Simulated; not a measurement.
# Rh: a trial structure relaxed, part 2 of 3

Aim: relax Rh from this start, trigonal selenium type (P3_121, No. 152), and see where it ends.

DFT PBE, scalar-relativistic, plane waves, PAW. Earlier steps stand in the parts before.

## 3. A loose first relaxation

input.yaml reads:

```yaml
crystal:
  lattice:
    - [3.5014185697, 0.0, 0.0]
    - [-1.7507092849, 3.0323174307, 0.0]
    - [0.0, 0.0, 3.9724765768]
  atoms:
    - { symbol: Rh, position: [0.2254, 0.0, 0.3333333333] }
    - { symbol: Rh, position: [0.0, 0.2254, 0.6666666667] }
    - { symbol: Rh, position: [0.7746, 0.7746, 0.0] }
basis:
  ecutwfc: 420
kpoints:
  mp_grid: { grid: [6, 6, 4] }
hamiltonian:
  xc: pbe
scf:
  occupations: { method: gaussian, width: 0.1 }
  lower_state_search: "off"
output:
  forces: true
  stress: true
  eigenvalues: true
relax:
  adjacent_minimum: "off"
  f_tol: 0.04
  max_steps: 70
  cell: { stress_tol: 0.4 }
```

Output:

```text
Warning: RAYON_NUM_THREADS=1 ignored (pool sized by the plan → 1); use --threads N
Engine: dft, x86_64-unknown-linux-gnu
Pseudopotentials: kind: paw
Pseudopotential: Rh, paw, valence charge 17, recommended cutoff 420 eV (normal), Rh.paw
Functional definition: PBE
  parameter kappa = 0.804
  parameter beta = 0.06672455060314922
  exchange = pbe_x(kappa = kappa, mu = beta*pi^2/3)
  correlation = pbe_c(beta = beta)
Crystal: 3 atoms, lattice volume = 42.177 Å³
Basis set: ecut = 420 eV, 823 PW (Γ), exchange–correlation on 48×48×54 points (8 copies of the dense FFT grid, shifted against one another)
Bands: 31, of which v1, the nominal top of the filled ones, is band 26 counted from 1 (25 counted from 0)
Symmetry: 6 space group operations
Space group: P3121 (ITA 152), of the structure as read, at distance tolerance 3.5e-5 Å
k-points: 24 of 144 (time reversal used)
Non-local potential: Rh, projectors of the file, l = 0: 3, l = 1: 2, l = 2: 2, l = 3: 1
PAW form: soft (Blöchl's): semilocal exchange-correlation on the pseudo side does not see the compensation charge
PAW one-centre angular grid: Rh, 590 points (default); XC on 64 Gauss nodes
Initial density: superposition of atomic densities (neutral atoms: chi_scale 0, normalization atom), corrected by the library's trained network
Initial wavefunctions: pseudopotential atomic-orbital guess
Functional: x = pbe(κ = 0.804, μ = 0.2195149727645171), c = pbe(β = 0.06672455060314922)
SCF iter   1: F=—  HF=-19196.901849 eV  |F-HF|=—  |Δ(HF+E_count)|=         —  Δρ=2.38e-2  dr2=6.07e-2  ethr=1.77e-3  ⟨swp⟩=5.7  Hψ=3016  notcnv=0
preconditioner: auto → Kerker (q_TF=auto, 2.816 Å⁻¹)  [metal: Δε(μ)=0.032 eV  Ē_g=8.102 eV  σ=0.100 eV  W_gap=0.18  n_scr=20 (ndim 8)  ℏωp=29.7 eV  f_vac=0.000  D(μ)=3.00/eV (n_scr^D=22)]
SCF iter   2: F=—  HF=-19196.895071 eV  |F-HF|=—  |Δ(HF+E_count)|=   6.78e-3  Δρ=1.26e-2  dr2=1.89e-2  ethr=1.19e-4  ⟨swp⟩=1.0  Hψ=936  notcnv=0
SCF iter   3: F=—  HF=-19196.886842 eV  |F-HF|=—  |Δ(HF+E_count)|=   8.23e-3  Δρ=1.67e-3  dr2=4.76e-4  ethr=3.71e-5  ⟨swp⟩=2.0  Hψ=1340  notcnv=0
SCF iter   4: F=—  HF=-19196.886899 eV  |F-HF|=—  |Δ(HF+E_count)|=   5.72e-5  Δρ=3.57e-4  dr2=3.66e-5  ethr=9.33e-7  ⟨swp⟩=2.0  Hψ=1055  notcnv=0
SCF iter   5: F=—  HF=-19196.886863 eV  |F-HF|=—  |Δ(HF+E_count)|=   3.58e-5  Δρ=1.05e-4  dr2=2.53e-6  ethr=7.17e-8  ⟨swp⟩=2.5  Hψ=1206  notcnv=0
SCF iter   6: F=—  HF=-19196.886863 eV  |F-HF|=—  |Δ(HF+E_count)|=   1.07e-7  Δρ=2.39e-5  dr2=1.58e-7  ethr=4.96e-9  ⟨swp⟩=1.9  Hψ=1157  notcnv=0
SCF iter   7: F=-19196.886863 eV  HF=-19196.886863 eV  |F-HF|=2.86e-9  |Δ(HF+E_count)|=   2.11e-8  Δρ=9.12e-6  dr2=1.79e-8  ethr=1.96e-10  ⟨swp⟩=6.1  Hψ=2609  notcnv=0
SCF 1 converged in 7 iterations: F = -19196.886863 eV  dr2 = 1.79e-8
relax step   1: F+E_penalty+E_count = -19196.88686340 eV  Δ(F+E_penalty+E_count) = +0.000e0 eV  max|allowed force component| = 2.152e1 eV/Å  Δτ_max = 0.0000 Å  P = +139.313 GPa  Ω = 42.177 Å³  (7 SCF iters, dr2 threshold 1.00e-7 eV, accepted)
Crystal: 3 atoms, lattice volume = 46.089 Å³
Basis set: ecut = 420 eV, 859 PW (Γ), exchange–correlation on 48×48×54 points (8 copies of the dense FFT grid, shifted against one another)
Initial density: handed on by an earlier stage of this run
Initial wavefunctions: those handed on with the density
iter 1 solved again at ethr=4.24e-4 eV; its pass at ethr=3.10e-3 eV (dr2=2.16e-1 eV) is discarded
SCF iter   1: F=—  HF=-19204.950111 eV  |F-HF|=—  |Δ(HF+E_count)|=         —  Δρ=4.17e-2  dr2=2.17e-1  ethr=4.24e-4  ⟨swp⟩=1.0  Hψ=4086  notcnv=0
preconditioner: auto → Kerker (q_TF=auto, 2.775 Å⁻¹)  [metal: Δε(μ)=0.020 eV  Ē_g=6.522 eV  σ=0.100 eV  W_gap=0.11  n_scr=20 (ndim 8)  ℏωp=28.4 eV  f_vac=0.000  D(μ)=7.63/eV (n_scr^D=120)]
SCF iter   2: F=—  HF=-19204.943046 eV  |F-HF|=—  |Δ(HF+E_count)|=   7.06e-3  Δρ=1.93e-2  dr2=5.00e-2  ethr=4.24e-4  ⟨swp⟩=1.4  Hψ=761  notcnv=0
SCF iter   3: F=—  HF=-19204.946721 eV  |F-HF|=—  |Δ(HF+E_count)|=   3.67e-3  Δρ=3.48e-3  dr2=1.68e-3  ethr=9.80e-5  ⟨swp⟩=2.1  Hψ=1365  notcnv=0
SCF iter   4: F=—  HF=-19204.946854 eV  |F-HF|=—  |Δ(HF+E_count)|=   1.33e-4  Δρ=6.29e-4  dr2=1.51e-4  ethr=3.30e-6  ⟨swp⟩=2.0  Hψ=1290  notcnv=0
SCF iter   5: F=—  HF=-19204.946678 eV  |F-HF|=—  |Δ(HF+E_count)|=   1.76e-4  Δρ=2.14e-4  dr2=7.67e-6  ethr=2.96e-7  ⟨swp⟩=2.0  Hψ=1042  notcnv=0
SCF iter   6: F=—  HF=-19204.946679 eV  |F-HF|=—  |Δ(HF+E_count)|=   9.24e-7  Δρ=5.69e-5  dr2=9.21e-7  ethr=1.50e-8  ⟨swp⟩=1.0  Hψ=744  notcnv=0
SCF iter   7: F=-19204.946679 eV  HF=-19204.946679 eV  |F-HF|=2.86e-9  |Δ(HF+E_count)|=   2.49e-8  Δρ=2.34e-5  dr2=8.83e-8  ethr=5.88e-10  ⟨swp⟩=5.2  Hψ=2874  notcnv=0
SCF 2 converged in 7 iterations: F = -19204.946679 eV  dr2 = 8.83e-8
relax step   2: F+E_penalty+E_count = -19204.94667883 eV  Δ(F+E_penalty+E_count) = -8.060e0 eV  max|allowed force component| = 4.574e0 eV/Å  Δτ_max = 0.1737 Å  P = +30.261 GPa  Ω = 46.089 Å³  energy of the carried Pulay correction = -5.761e-3 eV  (7 SCF iters, dr2 threshold 3.00e-7 eV, accepted)
Crystal: 3 atoms, lattice volume = 47.546 Å³
Basis set: ecut = 420 eV, 925 PW (Γ), exchange–correlation on 48×48×54 points (8 copies of the dense FFT grid, shifted against one another)
iter 1 solved again at ethr=6.71e-5 eV; its pass at ethr=3.10e-3 eV (dr2=3.42e-2 eV) is discarded
SCF iter   1: F=—  HF=-19205.788208 eV  |F-HF|=—  |Δ(HF+E_count)|=         —  Δρ=1.65e-2  dr2=3.44e-2  ethr=6.71e-5  ⟨swp⟩=1.0  Hψ=4066  notcnv=0
preconditioner: auto → Kerker (q_TF=auto, 2.760 Å⁻¹)  [metal: Δε(μ)=0.029 eV  Ē_g=6.108 eV  σ=0.100 eV  W_gap=0.16  n_scr=20 (ndim 8)  ℏωp=28.0 eV  f_vac=0.000  D(μ)=6.69/eV (n_scr^D=96)]
SCF iter   2: F=—  HF=-19205.786210 eV  |F-HF|=—  |Δ(HF+E_count)|=   2.00e-3  Δρ=7.91e-3  dr2=8.17e-3  ethr=6.71e-5  ⟨swp⟩=1.0  Hψ=744  notcnv=0
SCF iter   3: F=—  HF=-19205.786524 eV  |F-HF|=—  |Δ(HF+E_count)|=   3.14e-4  Δρ=1.42e-3  dr2=3.20e-4  ethr=1.60e-5  ⟨swp⟩=2.0  Hψ=1356  notcnv=0
SCF iter   4: F=—  HF=-19205.786594 eV  |F-HF|=—  |Δ(HF+E_count)|=   7.01e-5  Δρ=2.38e-4  dr2=1.48e-5  ethr=6.27e-7  ⟨swp⟩=1.0  Hψ=744  notcnv=0
SCF iter   5: F=—  HF=-19205.786540 eV  |F-HF|=—  |Δ(HF+E_count)|=   5.34e-5  Δρ=6.87e-5  dr2=1.26e-6  ethr=2.90e-8  ⟨swp⟩=2.8  Hψ=1334  notcnv=0
SCF iter   6: F=-19205.786540 eV  HF=-19205.786540 eV  |F-HF|=2.12e-8  |Δ(HF+E_count)|=   5.26e-8  Δρ=2.04e-5  dr2=1.65e-7  ethr=5.88e-10  ⟨swp⟩=5.2  Hψ=2891  notcnv=0
SCF 3 converged in 6 iterations: F = -19205.786540 eV  dr2 = 1.65e-7
relax step   3: F+E_penalty+E_count = -19205.78654023 eV  Δ(F+E_penalty+E_count) = -8.399e-1 eV  max|allowed force component| = 2.435e0 eV/Å  Δτ_max = 0.0723 Å  P = +11.673 GPa  Ω = 47.546 Å³  energy of the carried Pulay correction = -7.780e-3 eV  (6 SCF iters, dr2 threshold 3.00e-7 eV, accepted)
Crystal: 3 atoms, lattice volume = 48.826 Å³
Basis set: ecut = 420 eV, 951 PW (Γ), exchange–correlation on 48×48×54 points (8 copies of the dense FFT grid, shifted against one another)
iter 1 solved again at ethr=1.40e-4 eV; its pass at ethr=3.10e-3 eV (dr2=7.14e-2 eV) is discarded
SCF iter   1: F=—  HF=-19206.286817 eV  |F-HF|=—  |Δ(HF+E_count)|=         —  Δρ=2.37e-2  dr2=7.17e-2  ethr=1.40e-4  ⟨swp⟩=1.0  Hψ=3960  notcnv=0
preconditioner: auto → Kerker (q_TF=auto, 2.748 Å⁻¹)  [metal: Δε(μ)=0.026 eV  Ē_g=5.825 eV  σ=0.100 eV  W_gap=0.15  n_scr=20 (ndim 8)  ℏωp=27.6 eV  f_vac=0.000  D(μ)=6.05/eV (n_scr^D=84)]
SCF iter   2: F=—  HF=-19206.282927 eV  |F-HF|=—  |Δ(HF+E_count)|=   3.89e-3  Δρ=1.15e-2  dr2=1.86e-2  ethr=1.40e-4  ⟨swp⟩=1.0  Hψ=744  notcnv=0
SCF iter   3: F=—  HF=-19206.283790 eV  |F-HF|=—  |Δ(HF+E_count)|=   8.63e-4  Δρ=2.08e-3  dr2=9.70e-4  ethr=3.64e-5  ⟨swp⟩=1.5  Hψ=975  notcnv=0
SCF iter   4: F=—  HF=-19206.283927 eV  |F-HF|=—  |Δ(HF+E_count)|=   1.37e-4  Δρ=3.97e-4  dr2=5.78e-5  ethr=1.90e-6  ⟨swp⟩=1.7  Hψ=974  notcnv=0
SCF iter   5: F=—  HF=-19206.283726 eV  |F-HF|=—  |Δ(HF+E_count)|=   2.01e-4  Δρ=8.97e-5  dr2=3.42e-6  ethr=1.13e-7  ⟨swp⟩=2.2  Hψ=1129  notcnv=0
SCF iter   6: F=—  HF=-19206.283726 eV  |F-HF|=—  |Δ(HF+E_count)|=   1.96e-7  Δρ=2.77e-5  dr2=3.09e-7  ethr=5.88e-10  ⟨swp⟩=5.5  Hψ=3003  notcnv=0
SCF iter   7: F=-19206.283726 eV  HF=-19206.283726 eV  |F-HF|=1.43e-9  |Δ(HF+E_count)|=   1.25e-8  Δρ=6.74e-6  dr2=1.90e-8  ethr=5.88e-10  ⟨swp⟩=4.0  Hψ=2327  notcnv=0
SCF 4 converged in 7 iterations: F = -19206.283726 eV  dr2 = 1.90e-8
relax step   4: F+E_penalty+E_count = -19206.28372596 eV  Δ(F+E_penalty+E_count) = -4.972e-1 eV  max|allowed force component| = 7.095e-2 eV/Å  Δτ_max = 0.1251 Å  P = +0.021 GPa  Ω = 48.826 Å³  energy of the carried Pulay correction = -9.500e-3 eV  (7 SCF iters, dr2 threshold 3.00e-7 eV, accepted)
Crystal: 3 atoms, lattice volume = 48.840 Å³
iter 1 solved again at ethr=1.39e-6 eV; its pass at ethr=3.10e-3 eV (dr2=7.07e-4 eV) is discarded
SCF iter   1: F=—  HF=-19206.287811 eV  |F-HF|=—  |Δ(HF+E_count)|=         —  Δρ=1.56e-3  dr2=6.56e-4  ethr=1.39e-6  ⟨swp⟩=1.7  Hψ=3977  notcnv=0
preconditioner: auto → Kerker (q_TF=auto, 2.748 Å⁻¹)  [metal: Δε(μ)=0.012 eV  Ē_g=5.837 eV  σ=0.100 eV  W_gap=0.07  n_scr=20 (ndim 8)  ℏωp=27.6 eV  f_vac=0.000  D(μ)=5.91/eV (n_scr^D=84)]
SCF iter   2: F=—  HF=-19206.287756 eV  |F-HF|=—  |Δ(HF+E_count)|=   5.54e-5  Δρ=9.67e-4  dr2=2.12e-4  ethr=1.29e-6  ⟨swp⟩=1.0  Hψ=744  notcnv=0
SCF iter   3: F=—  HF=-19206.287554 eV  |F-HF|=—  |Δ(HF+E_count)|=   2.02e-4  Δρ=1.60e-4  dr2=4.85e-6  ethr=4.16e-7  ⟨swp⟩=1.0  Hψ=744  notcnv=0
SCF iter   4: F=—  HF=-19206.287556 eV  |F-HF|=—  |Δ(HF+E_count)|=   1.91e-6  Δρ=4.45e-5  dr2=3.32e-7  ethr=9.52e-9  ⟨swp⟩=2.4  Hψ=1077  notcnv=0
iter 5 did not close the SCF: its close was put off for the readings that it lacked (scf_convergence_deferred on its scf_iter line)
SCF iter   5: F=-19206.287556 eV  HF=-19206.287556 eV  |F-HF|=2.94e-9  |Δ(HF+E_count)|=   1.67e-7  Δρ=1.20e-5  dr2=2.83e-8  ethr=6.51e-10  ⟨swp⟩=2.5  Hψ=1195  notcnv=0
SCF iter   6: F=-19206.287556 eV  HF=-19206.287556 eV  |F-HF|=3.42e-10  |Δ(HF+E_count)|=   2.36e-9  Δρ=3.71e-6  dr2=3.22e-9  ethr=5.54e-11  ⟨swp⟩=1.2  Hψ=1997  notcnv=0
SCF 5 converged in 6 iterations: F = -19206.287556 eV  dr2 = 3.22e-9
relax step   5: F+E_penalty+E_count = -19206.28755622 eV  Δ(F+E_penalty+E_count) = -3.830e-3 eV  max|allowed force component| = 5.506e-2 eV/Å  Δτ_max = 0.0013 Å  P = +0.104 GPa  Ω = 48.840 Å³  energy of the carried Pulay correction = -9.517e-3 eV  (6 SCF iters, dr2 threshold 3.00e-7 eV, accepted)
Crystal: 3 atoms, lattice volume = 48.861 Å³
iter 1 solved again at ethr=1.13e-7 eV; its pass at ethr=3.10e-3 eV (dr2=5.78e-5 eV) is discarded
SCF iter   1: F=—  HF=-19206.288133 eV  |F-HF|=—  |Δ(HF+E_count)|=         —  Δρ=4.92e-4  dr2=2.97e-5  ethr=1.13e-7  ⟨swp⟩=2.9  Hψ=3237  notcnv=0
preconditioner: auto → Kerker (q_TF=auto, 2.748 Å⁻¹)  [metal: Δε(μ)=0.016 eV  Ē_g=5.833 eV  σ=0.100 eV  W_gap=0.09  n_scr=20 (ndim 8)  ℏωp=27.6 eV  f_vac=0.000  D(μ)=5.98/eV (n_scr^D=84)]
SCF iter   2: F=—  HF=-19206.287922 eV  |F-HF|=—  |Δ(HF+E_count)|=   2.11e-4  Δρ=2.51e-4  dr2=8.60e-6  ethr=5.82e-8  ⟨swp⟩=1.0  Hψ=744  notcnv=0
SCF iter   3: F=—  HF=-19206.287922 eV  |F-HF|=—  |Δ(HF+E_count)|=   1.71e-7  Δρ=3.82e-5  dr2=3.37e-7  ethr=1.69e-8  ⟨swp⟩=1.0  Hψ=744  notcnv=0
iter 4 did not close the SCF: its close was put off for the readings that it lacked (scf_convergence_deferred on its scf_iter line)
SCF iter   4: F=-19206.287922 eV  HF=-19206.287922 eV  |F-HF|=2.12e-9  |Δ(HF+E_count)|=   1.01e-8  Δρ=8.78e-6  dr2=1.44e-8  ethr=6.61e-10  ⟨swp⟩=2.5  Hψ=1330  notcnv=0
iter 5 did not close the SCF: its close was put off for the readings that it lacked (scf_convergence_deferred on its scf_iter line)
SCF iter   5: F=-19206.287922 eV  HF=-19206.287922 eV  |F-HF|=7.86e-10  |Δ(HF+E_count)|=  1.75e-10  Δρ=3.12e-6  dr2=1.72e-9  ethr=2.83e-11  ⟨swp⟩=2.5  Hψ=1334  notcnv=0
SCF iter   6: F=-19206.287922 eV  HF=-19206.287922 eV  |F-HF|=2.18e-11  |Δ(HF+E_count)|=  2.84e-10  Δρ=6.03e-7  dr2=1.40e-10  ethr=3.38e-12  ⟨swp⟩=1.0  Hψ=2180  notcnv=0
SCF 6 converged in 6 iterations: F = -19206.287922 eV  dr2 = 1.40e-10
relax step   6: F+E_penalty+E_count = -19206.28792197 eV  Δ(F+E_penalty+E_count) = -3.657e-4 eV  max|allowed force component| = 2.688e-2 eV/Å  Δτ_max = 0.0028 Å  P = +0.008 GPa  Ω = 48.861 Å³  energy of the carried Pulay correction = -9.546e-3 eV  (6 SCF iters, dr2 threshold 1.89e-7 eV, accepted)
Basis set: ecut = 420 eV, 951 PW (Γ), exchange–correlation on 50×50×60 points (8 copies of the dense FFT grid, shifted against one another)
Initial wavefunctions: pseudopotential atomic-orbital guess (no wavefunctions were taken with the density)
iter 1 solved again at ethr=1.71e-7 eV; its pass at ethr=3.10e-3 eV (dr2=8.70e-5 eV) is discarded
SCF iter   1: F=—  HF=-19206.287033 eV  |F-HF|=—  |Δ(HF+E_count)|=         —  Δρ=2.09e-3  dr2=5.23e-5  ethr=1.71e-7  ⟨swp⟩=3.0  Hψ=4449  notcnv=0
preconditioner: auto → Kerker (q_TF=auto, 2.748 Å⁻¹)  [metal: Δε(μ)=0.016 eV  Ē_g=5.833 eV  σ=0.100 eV  W_gap=0.09  n_scr=20 (ndim 8)  ℏωp=27.6 eV  f_vac=0.000  D(μ)=5.97/eV (n_scr^D=84)]
SCF iter   2: F=—  HF=-19206.292185 eV  |F-HF|=—  |Δ(HF+E_count)|=   5.15e-3  Δρ=1.06e-3  dr2=1.36e-5  ethr=1.03e-7  ⟨swp⟩=2.0  Hψ=868  notcnv=0
SCF iter   3: F=—  HF=-19206.293937 eV  |F-HF|=—  |Δ(HF+E_count)|=   1.75e-3  Δρ=4.25e-5  dr2=1.32e-7  ethr=2.68e-8  ⟨swp⟩=1.6  Hψ=791  notcnv=0
SCF iter   4: F=—  HF=-19206.293937 eV  |F-HF|=—  |Δ(HF+E_count)|=   1.55e-7  Δρ=7.15e-6  dr2=1.43e-8  ethr=2.59e-10  ⟨swp⟩=2.6  Hψ=1355  notcnv=0
SCF iter   5: F=—  HF=-19206.293937 eV  |F-HF|=—  |Δ(HF+E_count)|=  1.82e-10  Δρ=2.32e-6  dr2=3.50e-9  ethr=2.80e-11  ⟨swp⟩=2.0  Hψ=1345  notcnv=0
SCF iter   6: F=-19206.293937 eV  HF=-19206.293937 eV  |F-HF|=2.55e-10  |Δ(HF+E_count)|=  2.00e-10  Δρ=9.63e-7  dr2=5.51e-10  ethr=3.76e-12  ⟨swp⟩=3.6  Hψ=2132  notcnv=0
SCF 7 converged in 6 iterations: F = -19206.293937 eV  dr2 = 5.51e-10
relax step   7: F+E_penalty+E_count = -19206.29393702 eV  Δ(F+E_penalty+E_count) = -6.015e-3 eV  max|allowed force component| = 2.681e-2 eV/Å  Δτ_max = 0.0000 Å  P = +0.023 GPa  Ω = 48.861 Å³  stress off target by 1.74e-1 GPa  SCF on the basis re-selected at this cell (its energy is not comparable with the rows above)  (6 SCF iters)
basis re-selected at this cell: Δ(F+E_penalty+E_count) = -6.015e-3 eV, ΔP = +0.015 GPa vs the last step (what re-selecting the basis moved, of the pressure what is left beyond the Pulay correction that the steps carried, after the strain that the cell walked since its last selection, with what the two solves' SCF thresholds leave and, on support functions, any second-order correction that the steps lacked; it is no measure of the basis error at this ecutwfc). The dense FFT grid was sized anew with the basis: this SCF ran on 25×25×30 points, the steps before it on 24×24×27, so part of this shift can come from that change (see relax.cell in the input reference). This SCF's stress stands 1.74e-1 GPa from its target on what of the cell is left free (relax.cell.stress_tol is 4.00e-1 GPa) and its largest allowed force component is 2.68e-2 eV/Å (relax.f_tol is 4.00e-2 eV/Å): within both
SCF converged after 6 iterations
Free energy (F): -19206.293937 eV
Harris-Foulkes:  -19206.293937 eV  (|F-HF|=2.55e-10)
Internal energy: -19206.264074 eV  (E = F + TS)
E sigma→0 (E₀):  -19206.279005 eV
Entropy (-TS):   -0.029863 eV (-9.954 meV/atom)
Fermi energy:    17.986508 eV
--- Per-component energies (eV) ---
  E_band       = -453.216475
  E_kinetic    = 1719.255163
  E_local      = -5571.443122  (includes V_loc(G=0)·N_el)
  E_nonlocal   = 1071.815260
  E_hartree    = 1988.418696
  E_xc         = -662.497558
  E_vxc        = -831.289298  (∫ρ·V_xc dr)
  E_paw        = -10763.951923  (= ΣΔE_a)
  E_vpaw       = -818.396406  (= ΣTr[D̂ρ^β])
  E_aug_tail   = 0.002721  (compensation charges beyond the density's cutoff)
  E_ewald      = -6987.863312
  E_smearing   = -0.029863  (= −TS)
  E_closure    = -0.000000  (closes the sum)
  Σ components = -19206.293937   (vs F -19206.293937, Δ=0.00e0)
--- Forces (eV/Å), atoms counted from 1 ---
  atom   1  Rh     0.02680632     0.00000000     0.00000000
  atom   2  Rh    -0.01340316     0.02321495    -0.00000000
  atom   3  Rh    -0.01340316    -0.02321495    -0.00000000
  max |Σ_I F_I| component: 3.47e-18 eV/Å
--- Stress (GPa, compression-positive) ---
       -0.053212      -0.000000      -0.000000
       -0.000000      -0.053212      -0.000000
       -0.000000       0.000000       0.174045
  P = ⅓ Tr σ = 0.0225 GPa (0.225 kbar)
--- Band table (eV; the first three rows and the last of 24) ---
  k-point 0: bands = ["-60.3991", "-60.2237", "-60.2237", "-28.3427", "-28.3382", "-28.3382", "-28.3325", "-28.3144", "-28.3144", "-27.9177", "-27.9147", "-27.9147", "11.3344", "13.0029", "13.0029", "14.0251", "14.0251", "14.8543", "14.8555", "14.8555", "14.8562", "17.7986", "17.8116", "17.8116", "17.8247", "18.7718", "18.8126", "18.8126", "23.1525", "23.1525", "30.9317"]
  k-point 1: bands = ["-60.3831", "-60.2814", "-60.1819", "-28.4328", "-28.4327", "-28.3897", "-28.2026", "-28.2026", "-28.2001", "-27.9602", "-27.9547", "-27.9547", "11.9566", "13.3206", "13.3206", "13.8468", "13.9207", "13.9208", "14.3005", "15.4702", "15.4703", "16.6695", "16.6696", "18.4433", "18.5321", "18.5322", "19.3290", "19.6100", "19.6100", "27.8272", "29.0976"]
  k-point 2: bands = ["-60.3398", "-60.3398", "-60.1668", "-28.4667", "-28.4667", "-28.4152", "-28.0688", "-28.0688", "-28.0638", "-28.0615", "-28.0615", "-28.0597", "13.4865", "13.4865", "13.5730", "13.5730", "13.8337", "14.2335", "14.2390", "14.2390", "14.2446", "17.6943", "17.7004", "17.7004", "17.7068", "17.9579", "17.9579", "20.4855", "20.4855", "28.1840", "29.7914"]
  k-point 23: bands = ["-60.2819", "-60.2819", "-60.2802", "-28.5745", "-28.5745", "-28.5736", "-28.0196", "-28.0196", "-28.0191", "-28.0054", "-28.0031", "-28.0031", "14.6355", "14.6378", "14.6378", "14.8199", "14.8372", "14.8372", "15.2114", "15.2118", "15.2118", "15.8743", "15.8831", "15.8831", "17.8305", "17.8305", "17.8341", "21.6231", "21.6231", "21.6303", "24.4690"]
--- Relaxed structure (6 steps of the walk, 6 accepted, 1 SCFs on fresh bases) ---
  F+E_penalty+E_count = -19206.29393702 eV   max|allowed force component| = 2.681e-2 eV/Å   (the final SCF, on the basis selected at the relaxed cell)
  cell:  # Å, volume = 48.8614 Å³
    - [3.6300361064476934, 2.9927853448451854e-11, 5.1426403498580186e-17]
    - [-1.815018053249765, 3.1437034848234915, -2.5713201749290105e-17]
    - [5.834497625993661e-17, 4.810337373184437e-28, 4.281673526175163]
  atoms:
    - { symbol: Rh, position: [0.332552926817901, 5.917445375810546e-18, 0.33333333333333326] }
    - { symbol: Rh, position: [-3.8470799844630175e-17, 0.33255292681790083, 0.6666666666666665] }
    - { symbol: Rh, position: [0.667447073182099, 0.667447073182099, -6.053915098922811e-18] }
```

Wall time 12 s (1 thread of an x86-64 CPU, shared host); peak memory 0.46 GiB.

Relaxation path:

| step | E - E(step 1) (eV/cell) | largest force component (eV/Å) | pressure (GPa) | volume (Å³) |
| --- | --- | --- | --- | --- |
| 1 | 0.0000 | 21.5160 | 139.31 | 42.18 |
| 2 | -8.0598 | 4.5739 | 30.26 | 46.09 |
| 3 | -8.8997 | 2.4350 | 11.67 | 47.55 |
| 4 | -9.3969 | 0.0709 | 0.02 | 48.83 |
| 5 | -9.4007 | 0.0551 | 0.10 | 48.84 |
| 6 | -9.4011 | 0.0269 | 0.01 | 48.86 |
| 7 | -9.4071 | 0.0268 | 0.02 | 48.86 |

Step 1 is the start. Step 7 repeats the geometry before it on a plane-wave basis chosen anew for that cell, so its energy need not be comparable with the rows above.

|  | before | after | change |
| --- | --- | --- | --- |
| a (Å) | 3.501 | 3.630 | +3.7 % |
| b (Å) | 3.501 | 3.630 | +3.7 % |
| c (Å) | 3.972 | 4.282 | +7.8 % |
| volume (Å³/atom) | 14.06 | 16.29 | +15.8 % |
| shortest distance (Å) | 1.903 | 2.532 | +33.0 % |
| space group (0.01 Å) | P3_121 | R-3m | changed |

The run keeps the 6 symmetry operations of the start, so it could not have lowered the symmetry.

(Part 2 of 3 ends here.)
